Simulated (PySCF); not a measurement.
# 1-butaneboronic acid (C₄H₁₁BO₂): a tour of settings, part 2 of 2

PySCF 2.14.0. Atoms count from 0.

## (6) J couplings: wB97X/def2-SVP

What the job is given:

```
{"job": {"kind": "j", "xc": "wB97X", "basis": "def2-SVP"}, "charge": 0, "multiplicity": 1}
C     -2.836359     0.168479    -0.198732
C     -1.588506    -0.659678     0.083513
C     -0.312595     0.164310    -0.071188
C      0.947222    -0.664993     0.208057
B      2.284772     0.197549     0.080055
O      3.168036    -0.122812    -0.897030
O      2.479893     1.221610     0.947097
H     -2.886644     1.021540     0.474449
H     -3.734363    -0.429904    -0.062177
H     -2.824822     0.540062    -1.221194
H     -1.554156    -1.509055    -0.602442
H     -1.638276    -1.056790     1.099964
H     -0.340024     1.009722     0.618481
H     -0.261937     0.563909    -1.086434
H      0.866886    -1.072698     1.217248
H      0.976682    -1.509204    -0.480956
H      3.961996     0.409856    -0.968383
H      3.283434     1.734412     0.848018
```

With the program's defaults for keys left out, this is: wB97X/def2-SVP indirect spin-spin coupling, non-relativistic, gas phase.

Output:

```text
coarse grid: 14424 points
cycle   1  E = -333.9391068632  dE =  9.778e-01  |g| = 8.192e-01  |ddm| = 4.040e+00
cycle   2  E = -333.9730154176  dE = -3.391e-02  |g| = 7.637e-01  |ddm| = 1.195e+00
cycle   3  E = -334.0735237645  dE = -1.005e-01  |g| = 4.712e-02  |ddm| = 5.439e-01
cycle   4  E = -334.0741240655  dE = -6.003e-04  |g| = 1.740e-02  |ddm| = 6.195e-02
cycle   5  E = -334.0742064881  dE = -8.242e-05  |g| = 4.386e-03  |ddm| = 2.416e-02
cycle   6  E = -334.0742123532  dE = -5.865e-06  |g| = 8.158e-04  |ddm| = 6.055e-03
final grid: 137552 points
cycle   7  E = -334.1369557035  dE = -8.623e-05  |g| = 5.591e-03  |ddm| = 2.676e-02
cycle   8  E = -334.1369583928  dE = -2.689e-06  |g| = 4.860e-03  |ddm| = 9.344e-03
cycle   9  E = -334.1369625148  dE = -4.122e-06  |g| = 4.706e-04  |ddm| = 3.309e-03
cycle  10  E = -334.1369625953  dE = -8.041e-08  |g| = 1.684e-04  |ddm| = 1.232e-03
cycle  11  E = -334.1369626036  dE = -8.351e-09  |g| = 4.445e-05  |ddm| = 2.630e-04
cycle  12  E = -334.1369626044  dE = -7.494e-10  |g| = 2.171e-05  |ddm| = 1.053e-04
converged SCF energy = -334.1369626044

Indirect spin-spin couplings (Hz)
  i      j    bonds     total        FC       PSO       DSO        SD
  0 C    1 C    1     74.951    74.800    -0.022     0.174         -
  0 C    2 C    2     -0.679    -0.543    -0.145     0.009         -
  0 C    3 C    3      8.900     8.965    -0.011    -0.053         -
  0 C    4 B    4      1.102     1.104     0.038    -0.032    -0.008
  0 C    5 O    5     -0.326    -0.329    -0.014     0.017         -
  0 C    7 H    1    149.671   148.124     0.904     0.643         -
  0 C    8 H    1    153.321   151.762     0.947     0.612         -
  0 C    9 H    1    149.174   147.622     0.910     0.641         -
  0 C   10 H    2     -4.546    -4.543     0.202    -0.204         -
  0 C   11 H    2     -4.509    -4.507     0.203    -0.204         -
  0 C   12 H    3      2.633     2.591     0.013     0.029         -
  0 C   13 H    3      2.577     2.535     0.013     0.029         -
  0 C   14 H    4     -0.198    -0.145     0.144    -0.197         -
  0 C   15 H    4     -0.261    -0.208     0.144    -0.197         -
  1 C    2 C    1     77.654    77.714    -0.274     0.214         -
  1 C    3 C    2     -1.564    -1.387    -0.201     0.025         -
  1 C    4 B    3     10.342    10.282     0.064    -0.032     0.027
  1 C    5 O    4     -0.767    -0.758    -0.027     0.019         -
  1 C    7 H    2     -4.860    -4.903     0.222    -0.180         -
  1 C    8 H    2     -4.191    -4.219     0.232    -0.204         -
  1 C    9 H    2     -4.800    -4.841     0.222    -0.182         -
  1 C   10 H    1    147.276   145.702     0.694     0.880         -
  1 C   11 H    1    147.315   145.741     0.693     0.882         -
  1 C   12 H    2     -4.652    -4.670     0.105    -0.088         -
  1 C   13 H    2     -4.526    -4.550     0.114    -0.090         -
  1 C   14 H    3      3.859     3.797    -0.038     0.101         -
  1 C   15 H    3      3.143     3.089    -0.033     0.087         -
  1 C   16 H    5      0.309     0.387     0.202    -0.280         -
  2 C    3 C    1     68.327    68.078     0.027     0.222         -
  2 C    4 B    2     -3.380    -3.317    -0.103     0.087    -0.046
  2 C    5 O    3     -1.075    -1.058    -0.030     0.013         -
  2 C    6 O    3     -0.494    -0.529     0.046    -0.011         -
  2 C    7 H    3      3.089     3.046    -0.010     0.053         -
  2 C    8 H    3     11.846    11.982     0.271    -0.408         -
  2 C    9 H    3      2.753     2.716    -0.001     0.038         -
  2 C   10 H    2     -5.132    -5.150     0.108    -0.089         -
  2 C   11 H    2     -4.861    -4.880     0.106    -0.087         -
  2 C   12 H    1    148.039   146.473     0.601     0.965         -
  2 C   13 H    1    145.510   143.875     0.676     0.959         -
  2 C   14 H    2     -6.690    -6.822     0.172    -0.040         -
  2 C   15 H    2     -5.499    -5.625     0.180    -0.055         -
  2 C   17 H    4     -0.453    -0.333     0.265    -0.385         -
  3 C    4 B    1    136.511   136.759    -1.004     0.343     0.412
  3 C    5 O    2    -22.678   -22.868     0.197    -0.006         -
  3 C    6 O    2    -20.280   -20.477     0.204    -0.007         -
  3 C    7 H    4     -0.212    -0.159     0.128    -0.182         -
  3 C    8 H    4      0.784     0.845     0.188    -0.249         -
  3 C    9 H    4     -0.231    -0.179     0.130    -0.182         -
  3 C   10 H    3      2.415     2.363    -0.031     0.083         -
  3 C   11 H    3      2.570     2.526    -0.037     0.081         -
  3 C   12 H    2     -4.311    -4.411     0.147    -0.046         -
  3 C   13 H    2     -3.091    -3.166     0.131    -0.056         -
  3 C   14 H    1    137.812   135.788     1.096     0.928         -
  3 C   15 H    1    143.566   141.653     0.988     0.924         -
  3 C   16 H    3      6.990     7.259     0.356    -0.625         -
  3 C   17 H    3      6.271     6.540     0.358    -0.628         -
  4 B    5 O    1    -37.189   -40.866     3.901    -0.146    -0.078
  4 B    6 O    1    -38.838   -42.505     3.890    -0.149    -0.075
  4 B   12 H    3      1.761     1.735    -0.230     0.267    -0.011
  4 B   13 H    3      1.595     1.468    -0.173     0.307    -0.008
  4 B   14 H    2     -5.821    -5.940    -0.128     0.146     0.101
  4 B   15 H    2     -6.487    -6.383    -0.265     0.111     0.050
  4 B   16 H    2     -1.977    -0.660    -0.205    -1.019    -0.093
  4 B   17 H    2     -1.822    -0.503    -0.217    -1.006    -0.096
  5 O   12 H    4      0.165     0.112    -0.060     0.113         -
  5 O   14 H    3     -3.031    -3.120    -0.071     0.159         -
  5 O   15 H    3     -2.729    -2.740     0.094    -0.083         -
  5 O   16 H    1    -97.729   -85.886   -11.442    -0.402         -
  5 O   17 H    3     -2.045    -2.818     0.702     0.072         -
  6 O   10 H    5     -0.352    -0.388    -0.069     0.105         -
  6 O   12 H    4     -0.348    -0.318     0.132    -0.162         -
  6 O   14 H    3     -0.454    -0.462     0.018    -0.011         -
  6 O   15 H    3     -6.020    -6.166    -0.077     0.223         -
  6 O   16 H    3     -1.967    -2.733     0.694     0.072         -
  6 O   17 H    1    -99.866   -87.953   -11.503    -0.411         -
  7 H    8 H    2     -9.329    -8.738     2.121    -2.712         -
  7 H    9 H    2     -8.971    -8.425     2.068    -2.615         -
  7 H   10 H    3      9.157    10.090     1.929    -2.862         -
  7 H   11 H    3      2.218     2.372     0.390    -0.545         -
  7 H   12 H    4      0.588     0.150    -0.987     1.425         -
  7 H   13 H    4     -0.273    -0.139     0.283    -0.417         -
  7 H   15 H    5     -0.198     0.101     0.763    -1.062         -
  7 H   16 H    7     -0.216    -0.000     0.478    -0.695         -
  7 H   17 H    7     -0.187    -0.000     0.436    -0.622         -
  8 H    9 H    2     -9.320    -8.732     2.122    -2.710         -
  8 H   10 H    3      1.909     2.074     0.373    -0.538         -
  8 H   11 H    3      2.181     2.323     0.330    -0.472         -
  8 H   12 H    4     -0.488    -0.049     1.003    -1.442         -
  8 H   13 H    4     -0.480    -0.028     1.029    -1.480         -
  8 H   14 H    5     -0.266    -0.069     0.568    -0.765         -
  8 H   15 H    5     -0.278    -0.076     0.577    -0.779         -
  8 H   16 H    7     -0.232     0.015     0.573    -0.820         -
  8 H   17 H    7     -0.274    -0.010     0.626    -0.889         -
  9 H   10 H    3      2.515     2.647     0.351    -0.483         -
  9 H   11 H    3      9.115    10.048     1.926    -2.859         -
  9 H   12 H    4     -0.307    -0.152     0.332    -0.486         -
  9 H   13 H    4      0.576     0.161    -0.946     1.361         -
  9 H   14 H    5     -0.220     0.080     0.768    -1.067         -
  9 H   16 H    7     -0.195    -0.005     0.421    -0.611         -
  9 H   17 H    7     -0.216    -0.003     0.493    -0.705         -
 10 H   11 H    2     -9.400    -9.013     1.696    -2.083         -
 10 H   12 H    3      7.977     8.874     1.814    -2.711         -
 10 H   13 H    3      2.345     2.392     0.236    -0.284         -
 10 H   14 H    4     -0.249    -0.167     0.200    -0.282         -
 10 H   15 H    4      0.637     0.141    -1.079     1.575         -
 10 H   16 H    6     -0.324    -0.014     0.698    -1.008         -
 10 H   17 H    6     -0.290     0.080     0.839    -1.209         -
 11 H   12 H    3      2.364     2.396     0.216    -0.248         -
 11 H   13 H    3      7.835     8.737     1.822    -2.723         -
 11 H   14 H    4      0.644     0.130    -1.121     1.634         -
 11 H   15 H    4     -0.270    -0.174     0.233    -0.329         -
 11 H   16 H    6     -0.319     0.022     0.763    -1.105         -
 11 H   17 H    6     -0.337     0.003     0.774    -1.114         -
 12 H   13 H    2     -9.136    -8.850     1.525    -1.812         -
 12 H   14 H    3      2.240     2.218     0.169    -0.147         -
 12 H   15 H    3      8.741     9.558     1.794    -2.611         -
 12 H   16 H    5     -0.426     0.002     0.809    -1.237         -
 12 H   17 H    5     -0.417    -0.002     0.915    -1.330         -
 13 H   14 H    3      9.149     9.975     1.802    -2.628         -
 13 H   15 H    3      2.247     2.244     0.171    -0.168         -
 13 H   16 H    5     -0.281     0.059     0.653    -0.993         -
 13 H   17 H    5     -0.359     0.038     0.803    -1.199         -
 14 H   15 H    2     -9.335    -9.142     1.689    -1.881         -
 14 H   16 H    4     -0.249     0.476     1.413    -2.138         -
 14 H   17 H    4     -1.079    -0.362     1.511    -2.229         -
 15 H   16 H    4     -0.387     0.374     1.643    -2.404         -
 15 H   17 H    4      0.769     1.535     1.459    -2.225         -
 16 H   17 H    4      0.372    -0.012    -1.627     2.011         -
```

It took 34 s on 1 thread of Intel Xeon Platinum 8375C at 2.90GHz, shared host; peak memory 0.87 GiB.

The basis is not made for couplings: without tight functions at the nuclei these values are rough.

In short: J(C0,H7) 150.7 Hz, J(C1,H10) 147.3 Hz, J(C2,H12) 146.8 Hz (means over like pairs).

## (7) Side by side: spin-spin couplings

Couplings (Hz), each a mean over the pairs like the one named, with basis size and wall time:

| run | C1–H10 | C2–H12 | C3–H14 | C0–H7 | O5–H16 | C3–B4 | C1–C2 | functions | time |
| --- | --- | --- | --- | --- | --- | --- | --- | --- | --- |
| CAM-B3LYP/pcSseg-1 | 142.3 | 141.9 | 136.6 | 136.5 | -87.4 | 84.3 | 48.4 | 174 | 46 s |
| wB97X/def2-SVP | 147.3 | 146.8 | 140.7 | 150.7 | -98.8 | 136.5 | 77.7 | 153 | 34 s |

## (8) Outcome

This closing draws on all 2 parts.

```
                                                                                    quantity                                            value
                                13C shifts against TMS (HCTH407/pcSseg-1, dimethylsulfoxide)                       36.5, 35.9, 21.3, 18.3 ppm
1H shifts against TMS (HCTH407/pcSseg-1, dimethylsulfoxide, means over atoms taken as alike)                 4.38, 1.40, 1.32, 1.04, 0.63 ppm
shieldings of B, O (HCTH407/pcSseg-1, dimethylsulfoxide, a mean where the table joins atoms)                            B4 71.3, O5 217.6 ppm
                                          largest coupling of the table (CAM-B3LYP/pcSseg-1)                         1J(C,H) C1–H10, 142.3 Hz
                                                              lowest singlet (X3LYP/cc-pVDZ)                      7.93 eV (156 nm), f = 0.096
                                                                              lowest triplet                                          7.64 eV
                                                    range of J(C1,H10), mean over like pairs                                142.3 to 147.3 Hz
                                                               property runs in this session  5, of which 1 failed and 0 gave unsound results
```

Single values in the summary come from the first run of each kind that ended normally (HCTH407/pcSseg-1; CAM-B3LYP/pcSseg-1; X3LYP/cc-pVDZ), which need not be the best level. At HCTH407/pcSseg-1: Shielding is most anisotropic at O5, O6 (span 136 ppm, paramagnetic term -169 ppm). Of the pairs tabulated at CAM-B3LYP/pcSseg-1, C1–H10 (mean over like pairs) couples most strongly (142.3 Hz; Fermi contact 140.3 Hz). Couplings across rotatable bonds belong to this one conformer; where others are populated, the observed values are averages, and the simulated multiplets take (2 J gauche + J anti)/3 across rotating chain bonds. The lowest singlet, at 7.93 eV, is HOMO→LUMO 0.91 and is bright. The lowest triplet lies 0.30 eV below the lowest singlet (triplets in Tamm-Dancoff, singlets in full TDDFT). The basis of X3LYP/cc-pVDZ has no diffuse functions, so Rydberg states are missing and the high states are unreliable. The coupling C1–H10, as a mean over pairs of its kind, runs from 142.3 Hz (CAM-B3LYP/pcSseg-1) to 147.3 Hz (wB97X/def2-SVP). Couplings from bases without tight functions are rough.
